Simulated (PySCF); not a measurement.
**C4H9AsS: a tour of settings**

Aim: see how C4H9AsS (`S[C@@H]1CC[AsH]C1`) answers to the choice of functional, basis, grid and SCF options.

The runs use PySCF 2.14.0, with density-fitted response routines of our own; the level of theory stands in each step. All values are computed, except where a source is named. Atoms count from 0, in the outputs and in this text.

### Step 1. The molecule as given

15 atoms, charge 0, multiplicity 1; geometry from: GFN2-xTB.

Bonds of the start (Å): S0–C1 1.84, C1–C2 1.52, C2–C3 1.53, C3–As4 2.00, As4–C5 1.98, C5–C1 1.51, S0–H6 1.33, C1–H7 1.09, C2–H8 1.09, C2–H9 1.09, C3–H10 1.09, C3–H11 1.09, As4–H12 1.51, C5–H13 1.09, C5–H14 1.09.

### Step 2. Nuclear shieldings: PBE0/pcSseg-1

The job: settings as JSON, then the geometry in Å.

```
{"job": {"kind": "nmr", "xc": "PBE0", "basis": "pcSseg-1"}, "charge": 0, "multiplicity": 1}
S     -2.586760     0.201517    -0.150121
C     -0.805432     0.006793     0.280898
C      0.085093     0.881882    -0.588919
C      1.536273     0.538901    -0.256631
As     1.597867    -1.413851     0.187691
C     -0.381873    -1.431153     0.069361
H     -2.650888     1.503791     0.119836
H     -0.702722     0.287555     1.334160
H     -0.121368     1.943049    -0.427941
H     -0.126547     0.652693    -1.636979
H      1.886910     1.115701     0.601699
H      2.190154     0.770710    -1.100247
H      1.595443    -1.182403     1.683473
H     -0.840178    -2.107483     0.792862
H     -0.680386    -1.759714    -0.931053
```

With the program's defaults for keys left out, this is: GIAO PBE0/pcSseg-1 NMR shielding, non-relativistic, gas phase.

Run with:

```console
OMP_NUM_THREADS=1 python probes_run.py task.json out
```

The driver reads the jobs from task.json and runs them one after another.

Log:

```text
coarse grid: 56616 points
cycle   1  E = -2790.9839064794  dE = -2.532e-01  |g| = 7.449e-01  |ddm| = 3.645e+00
cycle   2  E = -2790.9712409908  dE =  1.267e-02  |g| = 6.396e-01  |ddm| = 7.989e-01
cycle   3  E = -2791.0239577658  dE = -5.272e-02  |g| = 1.494e-01  |ddm| = 5.792e-01
cycle   4  E = -2791.0290494143  dE = -5.092e-03  |g| = 4.425e-02  |ddm| = 1.927e-01
cycle   5  E = -2791.0295070701  dE = -4.577e-04  |g| = 8.341e-03  |ddm| = 5.140e-02
cycle   6  E = -2791.0295238713  dE = -1.680e-05  |g| = 2.039e-03  |ddm| = 1.119e-02
cycle   7  E = -2791.0295247979  dE = -9.265e-07  |g| = 6.138e-04  |ddm| = 2.363e-03
final grid: 118000 points
cycle   8  E = -2791.0295847256  dE = -7.527e-09  |g| = 8.231e-04  |ddm| = 2.809e-03
cycle   9  E = -2791.0295845655  dE =  1.601e-07  |g| = 1.165e-03  |ddm| = 2.178e-03
cycle  10  E = -2791.0295848947  dE = -3.292e-07  |g| = 8.918e-05  |ddm| = 1.232e-03
cycle  11  E = -2791.0295848968  dE = -2.059e-09  |g| = 1.464e-05  |ddm| = 1.153e-04
cycle  12  E = -2791.0295848968  dE = -4.366e-11  |g| = 3.286e-06  |ddm| = 1.951e-05
converged SCF energy = -2791.0295848968

GIAO shielding tensors (ppm)
atom      isotropic    diamagn.    paramagn.     s11        s22        s33       span
  0 S      557.670    1054.926    -497.255    377.533    491.586    803.892    426.359
  1 C      137.685     248.154    -110.469    110.134    143.018    159.902     49.768
  2 C      138.997     248.201    -109.204    103.044    144.495    169.451     66.407
  3 C      166.264     246.889     -80.625    133.131    174.665    190.996     57.865
  4 As    1492.181    2872.948   -1380.768   1223.002   1585.703   1667.837    444.834
  5 C      154.669     247.880     -93.211    128.412    153.139    182.455     54.043
  6 H       29.496      29.880      -0.384     21.499     27.372     39.618     18.119
  7 H       28.615      32.125      -3.511     22.614     30.306     32.923     10.309
  8 H       29.557      31.344      -1.787     23.672     29.385     35.614     11.942
  9 H       30.169      31.140      -0.970     25.259     29.809     35.441     10.182
 10 H       29.755      29.950      -0.195     24.093     27.219     37.954     13.860
 11 H       29.894      29.170       0.724     23.720     27.734     38.227     14.507
 12 H       28.059      29.339      -1.280     22.485     22.965     38.728     16.243
 13 H       29.629      29.631      -0.002     23.660     28.247     36.979     13.319
 14 H       30.445      29.990       0.456     24.452     30.009     36.875     12.423
```

Run time: 19 s. Hardware: 1 thread of Intel Xeon 6975P-C, shared host; peak memory 0.81 GiB.

Shifts follow as δ = σ(reference) − σ, with reference shieldings (ppm) from runs at the same level and on the same kind of geometry: ¹H TMS 31.72, ¹³C TMS 186.9, ³³S CS2 504, ⁷⁵As AsH3 1989. The references are single molecules in the gas phase. Shifts against hydride references such as AlH4− lie on their own scale.

```csv
atoms,environment,σ (ppm),δ (ppm)
C1,sp3 CH bonded to S,137.7,49.2
C2,sp3 CH2 in a ring,139.0,47.9
C5,sp3 CH2 bonded to As,154.7,32.3
C3,sp3 CH2 bonded to As,166.3,20.7
H12,"hydrogen on an arsenic bonded to 2 C, in a 5-membered ring",28.06,3.66
H7,hydrogen on an sp3 CH bonded to S,28.61,3.10
H6,hydrogen on a thiol sulfur,29.50,2.22
H8,hydrogen on an sp3 CH2 in a ring,29.56,2.16
H13,hydrogen on an sp3 CH2 bonded to As,29.63,2.09
H10,hydrogen on an sp3 CH2 bonded to As,29.76,1.96
H11,hydrogen on an sp3 CH2 bonded to As,29.89,1.82
H9,hydrogen on an sp3 CH2 in a ring,30.17,1.55
H14,hydrogen on an sp3 CH2 bonded to As,30.45,1.27
S0,thiol sulfur,558,-54
As4,"arsenic bonded to 2 C, H, in a 5-membered ring",1492,497
```

Charges from the same density, by scheme (e):

| atoms | Mulliken | IAO | Hirshfeld | ESP fit |
| --- | --- | --- | --- | --- |
| S0 | -0.08 | -0.10 | -0.07 | -0.39 |
| C1 | -0.40 | -0.17 | -0.03 | -0.10 |
| C2 | -0.14 | -0.26 | -0.08 | -0.27 |
| C3 | -0.35 | -0.44 | -0.12 | 0.37 |
| As4 | 0.11 | 0.34 | 0.17 | -0.29 |
| C5 | -0.31 | -0.44 | -0.13 | 0.00 |

Mayer bond orders: S0–C1 1.03, C1–C2 0.96, C2–C3 1.00, C3–As4 1.00, As4–C5 1.01, C5–C1 0.97.

Ring of atoms C1, C2, C3, As4, C5: NICS(0) -6.6, NICS(1) -4.6, NICS(1)zz -2.5 ppm (means of both faces). The ring holds saturated atoms, so no π current runs round it: these values come from its σ bonds, any local π bonds and neighbouring rings, and say nothing of aromaticity.

### Step 3. TDDFT and polarisability: PBE0/def2-SVPD

Settings changed since step 2:

```diff
@@ -1,2 +1,2 @@
-{"job": {"kind": "nmr", "xc": "PBE0", "basis": "pcSseg-1"}, "charge": 0, "multiplicity": 1}
+{"job": {"kind": "uv", "xc": "PBE0", "basis": "def2-SVPD", "nstates": 6, "ntriplets": 2}, "charge": 0, "multiplicity": 1}
 S     -2.586760     0.201517    -0.150121
```

With the program's defaults for keys left out, this is: TDDFT PBE0/def2-SVPD, vertical, gas phase, core orbitals frozen in the response.

Log:

```text
coarse grid: 56616 points
cycle   1  E = -2790.7787367802  dE = -2.063e-01  |g| = 3.549e-01  |ddm| = 5.571e+00
cycle   2  E = -2790.7683488412  dE =  1.039e-02  |g| = 4.116e-01  |ddm| = 1.149e+00
cycle   3  E = -2790.8090762303  dE = -4.073e-02  |g| = 6.291e-02  |ddm| = 6.422e-01
cycle   4  E = -2790.8101210767  dE = -1.045e-03  |g| = 2.202e-02  |ddm| = 1.572e-01
cycle   5  E = -2790.8102404497  dE = -1.194e-04  |g| = 7.347e-03  |ddm| = 4.652e-02
cycle   6  E = -2790.8102544613  dE = -1.401e-05  |g| = 1.334e-03  |ddm| = 1.561e-02
cycle   7  E = -2790.8102549086  dE = -4.473e-07  |g| = 3.771e-04  |ddm| = 3.434e-03
final grid: 118000 points
cycle   8  E = -2790.8103149929  dE = -1.358e-07  |g| = 5.192e-04  |ddm| = 1.412e-02
cycle   9  E = -2790.8103149187  dE =  7.418e-08  |g| = 7.365e-04  |ddm| = 2.735e-03
cycle  10  E = -2790.8103150719  dE = -1.532e-07  |g| = 6.342e-05  |ddm| = 1.431e-03
cycle  11  E = -2790.8103150730  dE = -1.060e-09  |g| = 1.184e-05  |ddm| = 1.309e-04
cycle  12  E = -2790.8103150730  dE = -3.729e-11  |g| = 5.648e-06  |ddm| = 3.679e-05
converged SCF energy = -2790.8103150730

Static polarisability (au): isotropic 98.938, principal 80.924 93.670 122.220

Singlet excitations
state   eV       nm        f      main configurations
  1   5.4385    228.0   0.00813   H->L 0.71, H->L+2 0.22
  2   5.9280    209.2   0.01132   H->L+1 0.54, H->L+2 0.16, H->L 0.13
  3   6.0033    206.5   0.02743   H-1->L 0.90
  4   6.2068    199.8   0.09231   H-1->L+1 0.83
  5   6.3308    195.8   0.00211   H->L+2 0.45, H->L+1 0.29, H-1->L+1 0.12
  6   6.5611    189.0   0.00525   H->L+3 0.81

Triplet excitations (Tamm-Dancoff, eV): 5.0168 5.0958
```

Wall time 25 s (1 thread of Intel Xeon 6975P-C, shared host); peak memory 0.89 GiB.

Frontier orbitals and where they lie:

```csv
orbital,eV,atoms
HOMO−3,-9.10,"S0 26 %, C3 16 %, As4 14 %"
HOMO−2,-8.83,"As4 23 %, C5 21 %, C3 17 %"
HOMO−1,-7.13,"As4 59 %, C3 10 %, C5 8 %"
HOMO,-6.85,"S0 73 %, C1 9 %, H6 6 %"
LUMO,-0.06,"S0 22 %, As4 21 %, H6 8 %"
LUMO+1,0.18,"As4 34 %, C3 13 %, S0 12 %"
LUMO+2,0.63,"S0 33 %, As4 23 %, H12 10 %"
```

With each of the 6 states as a Gaussian band of 0.4 eV half-width at 1/e, the curve within the window shown has maxima at 202 nm (ε 5,100) L/(mol cm). Beyond the last state computed it falls off for lack of states. The curve at chosen wavelengths:

(nm, ε (L/mol/cm)): (181, 406), (184, 835), (187, 1511), (190, 2414), (193, 3422), (196, 4334), (199, 4944), (202, 5127), (205, 4878), (208, 4301), (211, 3552), (214, 2781), (217, 2094), (220, 1542), (223, 1131), (226, 838), (229, 634), (232, 487), (235, 378), (238, 292), (241, 222), (244, 165), (247, 120), (250, 84), (253, 57), (256, 38)

Further results of this job:

```
           property  computed
  dipole moment (D)      1.70
polarisability (Å³)     14.66
 HOMO–LUMO gap (eV)      6.79
      −ε(HOMO) (eV)      6.85
```

### Step 4. J couplings: revPBE/6-31G*

Settings changed since step 3:

```diff
@@ -1,2 +1,2 @@
-{"job": {"kind": "uv", "xc": "PBE0", "basis": "def2-SVPD", "nstates": 6, "ntriplets": 2}, "charge": 0, "multiplicity": 1}
+{"job": {"kind": "j", "xc": "revPBE", "basis": "6-31G*", "scf": {"guess": "sap"}, "grid": 1}, "charge": 0, "multiplicity": 1}
 S     -2.586760     0.201517    -0.150121
```

Level: revPBE/6-31G* indirect spin-spin coupling, non-relativistic, gas phase.

Log:

```text
final grid: 56616 points
cycle   1  E = -2735.4877832314  dE =  4.331e+01  |g| = 7.271e+00  |ddm| = 3.500e+01
cycle   2  E = -2591.7418597146  dE =  1.437e+02  |g| = 1.886e+01  |ddm| = 3.925e+01
cycle   3  E = -2748.5900272465  dE = -1.568e+02  |g| = 9.583e+00  |ddm| = 1.814e+01
cycle   4  E = -2766.3215630986  dE = -1.773e+01  |g| = 7.525e+00  |ddm| = 1.740e+01
cycle   5  E = -2782.3905041196  dE = -1.607e+01  |g| = 5.279e+00  |ddm| = 1.571e+01
cycle   6  E = -2777.9206375648  dE =  4.470e+00  |g| = 5.718e+00  |ddm| = 1.589e+01
cycle   7  E = -2785.3647112247  dE = -7.444e+00  |g| = 4.314e+00  |ddm| = 1.184e+01
cycle   8  E = -2787.0566168528  dE = -1.692e+00  |g| = 3.547e+00  |ddm| = 1.233e+01
cycle   9  E = -2789.1456413147  dE = -2.089e+00  |g| = 2.572e+00  |ddm| = 1.058e+01
cycle  10  E = -2784.5299283697  dE =  4.616e+00  |g| = 4.096e+00  |ddm| = 1.015e+01
cycle  11  E = -2791.2023275531  dE = -6.672e+00  |g| = 4.960e-01  |ddm| = 7.790e+00
cycle  12  E = -2791.2442395666  dE = -4.191e-02  |g| = 3.915e-01  |ddm| = 1.318e+00
cycle  13  E = -2791.2835481431  dE = -3.931e-02  |g| = 1.009e-01  |ddm| = 5.713e-01
cycle  14  E = -2791.2859686537  dE = -2.421e-03  |g| = 2.885e-02  |ddm| = 1.218e-01
cycle  15  E = -2791.2861389393  dE = -1.703e-04  |g| = 1.327e-02  |ddm| = 4.800e-02
cycle  16  E = -2791.2861912964  dE = -5.236e-05  |g| = 4.587e-03  |ddm| = 2.080e-02
cycle  17  E = -2791.2861966791  dE = -5.383e-06  |g| = 1.491e-03  |ddm| = 6.825e-03
cycle  18  E = -2791.2861972908  dE = -6.117e-07  |g| = 4.702e-04  |ddm| = 2.288e-03
cycle  19  E = -2791.2861973380  dE = -4.713e-08  |g| = 1.084e-04  |ddm| = 5.765e-04
cycle  20  E = -2791.2861973401  dE = -2.163e-09  |g| = 2.262e-05  |ddm| = 1.434e-04
cycle  21  E = -2791.2861973403  dE = -1.423e-10  |g| = 6.264e-06  |ddm| = 4.101e-05
converged SCF energy = -2791.2861973403

Indirect spin-spin couplings (Hz)
  i      j    bonds     total        FC       PSO       DSO        SD
  0 S    1 C    1     -6.876    -8.285     1.359     0.051         -
  0 S    2 C    2      0.465     0.895    -0.438     0.007         -
  0 S    3 C    3      0.454     0.608    -0.142    -0.012         -
  0 S    5 C    2      4.339     4.381    -0.057     0.015         -
  0 S    6 H    1     25.844    22.455     3.282     0.107         -
  0 S    7 H    2      0.182     0.271    -0.079    -0.010         -
  0 S    8 H    3     -0.012    -0.040     0.023     0.005         -
  0 S    9 H    3      0.414     0.558    -0.176     0.033         -
  0 S   11 H    4     -0.195    -0.121    -0.001    -0.073         -
  0 S   12 H    4     -0.323    -0.273    -0.000    -0.049         -
  0 S   13 H    3      0.478     0.354     0.107     0.017         -
  0 S   14 H    3      1.906     1.717     0.136     0.054         -
  1 C    2 C    1     45.772    46.133    -0.683     0.322         -
  1 C    3 C    2      3.692     3.695    -0.111     0.109         -
  1 C    5 C    1     43.435    43.945    -0.868     0.357         -
  1 C    6 H    2     -0.327    -0.658     0.212     0.120         -
  1 C    7 H    1    158.397   156.828     0.123     1.447         -
  1 C    8 H    2     -1.668    -1.783    -0.014     0.129         -
  1 C    9 H    2     -4.232    -4.401    -0.053     0.221         -
  1 C   10 H    3      0.106    -0.041     0.032     0.114         -
  1 C   11 H    3      8.125     8.141     0.264    -0.281         -
  1 C   12 H    3      0.984     0.806    -0.059     0.237         -
  1 C   13 H    2     -2.533    -2.672    -0.037     0.176         -
  1 C   14 H    2     -3.221    -3.389    -0.077     0.245         -
  2 C    3 C    1     40.768    40.894    -0.429     0.302         -
  2 C    5 C    2      1.442     1.518    -0.175     0.099         -
  2 C    6 H    3      0.704     0.573    -0.090     0.221         -
  2 C    7 H    2     -0.071    -0.191    -0.018     0.138         -
  2 C    8 H    1    145.375   143.648     0.594     1.133         -
  2 C    9 H    1    149.326   147.638     0.481     1.207         -
  2 C   10 H    2     -2.457    -2.575     0.034     0.085         -
  2 C   11 H    2     -1.658    -1.819     0.087     0.074         -
  2 C   12 H    3      0.005     0.126     0.080    -0.201         -
  2 C   13 H    3      8.514     8.614     0.253    -0.353         -
  2 C   14 H    3      1.352     1.236    -0.077     0.193         -
  3 C    5 C    2      0.680     0.602     0.039     0.039         -
  3 C    6 H    4     -0.416    -0.424     0.099    -0.091         -
  3 C    7 H    3      1.355     1.139    -0.034     0.250         -
  3 C    8 H    2     -0.960    -1.189     0.160     0.068         -
  3 C    9 H    2     -2.730    -2.910     0.033     0.146         -
  3 C   10 H    1    147.169   145.198     0.702     1.269         -
  3 C   11 H    1    148.705   146.781     0.690     1.234         -
  3 C   12 H    2     -3.686    -3.679     0.015    -0.022         -
  3 C   13 H    3      4.285     4.493     0.236    -0.444         -
  3 C   14 H    3     -0.329    -0.330     0.108    -0.107         -
  5 C    6 H    3      7.076     7.317     0.134    -0.375         -
  5 C    7 H    2     -1.884    -2.102    -0.015     0.233         -
  5 C    8 H    3      9.318     9.379     0.256    -0.317         -
  5 C    9 H    3      2.124     1.917    -0.080     0.287         -
  5 C   10 H    3      0.389     0.483     0.179    -0.273         -
  5 C   11 H    3      1.933     2.099     0.175    -0.340         -
  5 C   12 H    2     -3.537    -3.533    -0.026     0.022         -
  5 C   13 H    1    149.881   147.918     0.610     1.353         -
  5 C   14 H    1    148.525   146.496     0.614     1.414         -
  6 H    7 H    3      2.403     2.105    -0.334     0.632         -
  6 H    8 H    4      0.954    -0.144    -0.911     2.009         -
  6 H    9 H    4     -0.191    -0.122    -0.035    -0.035         -
  6 H   12 H    5     -0.447    -0.182     0.317    -0.583         -
  6 H   13 H    4     -1.092    -0.051     0.590    -1.630         -
  6 H   14 H    4     -0.898     0.292     0.580    -1.771         -
  7 H    8 H    3      4.309     4.003    -0.108     0.413         -
  7 H    9 H    3     10.373    11.058     1.548    -2.233         -
  7 H   10 H    4      0.627    -0.120    -0.635     1.382         -
  7 H   11 H    4     -0.877    -0.391     1.018    -1.504         -
  7 H   12 H    4      1.304    -0.263    -0.950     2.517         -
  7 H   13 H    3      4.806     4.265    -0.204     0.745         -
  7 H   14 H    3     11.022    11.656     1.500    -2.134         -
  8 H    9 H    2    -14.471   -14.174     1.109    -1.407         -
  8 H   10 H    3      7.119     6.741    -0.295     0.673         -
  8 H   11 H    3      0.494     0.620     0.471    -0.597         -
  8 H   12 H    4     -0.791    -0.418     0.531    -0.903         -
  8 H   13 H    4      1.000     1.585     1.140    -1.725         -
  8 H   14 H    4     -0.669    -0.268     0.934    -1.336         -
  9 H   10 H    3     10.840    11.516     1.433    -2.109         -
  9 H   11 H    3      8.183     7.705    -0.378     0.856         -
  9 H   12 H    4     -1.669    -0.266     0.867    -2.269         -
  9 H   13 H    4     -0.652    -0.196     0.962    -1.417         -
  9 H   14 H    4      0.768    -0.291    -1.007     2.066         -
 10 H   11 H    2    -14.429   -14.421     1.249    -1.257         -
 10 H   12 H    3     11.113     9.889    -0.703     1.927         -
 10 H   13 H    4     -0.704     0.109     0.725    -1.538         -
 10 H   14 H    4     -1.266    -0.346     1.009    -1.928         -
 11 H   12 H    3      4.786     6.556     0.839    -2.610         -
 11 H   13 H    4     -1.614    -0.420     1.046    -2.241         -
 11 H   14 H    4     -0.549    -0.171     0.367    -0.744         -
 12 H   13 H    3      5.144     4.495    -0.327     0.976         -
 12 H   14 H    3      9.785    11.919     1.018    -3.152         -
 13 H   14 H    2    -14.721   -14.954     1.152    -0.919         -
```

Run time: 19 s. Hardware: 1 thread of Intel Xeon 6975P-C, shared host.

The basis is not made for couplings: without tight functions at the nuclei these values are rough.

A choice of the couplings up to four bonds, sorted by the number of bonds; isotopes 13C, 1H, 33S:

```csv
pair,bonds,J (Hz),Fermi contact (Hz),dihedral (°)
C1–H7,1,158.4,156.8,–
C5–H13,1,149.9,147.9,–
C2–H9,1,149.3,147.6,–
C3–H11,1,148.7,146.8,–
C5–H14,1,148.5,146.5,–
C3–H10,1,147.2,145.2,–
C2–H8,1,145.4,143.6,–
C1–C2,1,45.8,46.1,–
C1–C5,1,43.4,43.9,–
H13–H14,2,-14.7,-15.0,–
H8–H9,2,-14.5,-14.2,–
H10–H11,2,-14.4,-14.4,–
S0–C5,2,4.3,4.4,–
C1–H9,2,-4.2,-4.4,–
C1–C3,2,3.7,3.7,–
C3–H12,2,-3.7,-3.7,–
C5–H12,2,-3.5,-3.5,–
C1–H14,2,-3.2,-3.4,–
H10–H12,3,11.1,9.9,21
H7–H14,3,11.0,11.7,168
H9–H10,3,10.8,11.5,156
H7–H9,3,10.4,11.1,-174
H12–H14,3,9.8,11.9,-170
C5–H8,3,9.3,9.4,-176
C2–H13,3,8.5,8.6,169
H9–H11,3,8.2,7.7,37
C1–H11,3,8.1,8.1,155
H9–H12,4,-1.7,-0.3,–
H11–H13,4,-1.6,-0.4,–
H7–H12,4,1.3,-0.3,–
H10–H14,4,-1.3,-0.3,–
H6–H13,4,-1.1,-0.1,–
H8–H13,4,1.0,1.6,–
```

The spin-dipole term was not solved, so all couplings lack that part.

The response was solved for the nuclei of C, H alone, so couplings that need other nuclei can be missing.

Quadrupole couplings from the field gradients of the same density:

```
atom  isotope  eQq/h (MHz)     η
 As4     75As       -157.8  0.21
  S0      33S         42.1  0.59
```

Shifts (PBE0/pcSseg-1, unscaled) and these couplings together give the proton spectrum at 500 MHz below. Couplings to quadrupolar nuclei are left out.


(Continued in part 2 of 2.)
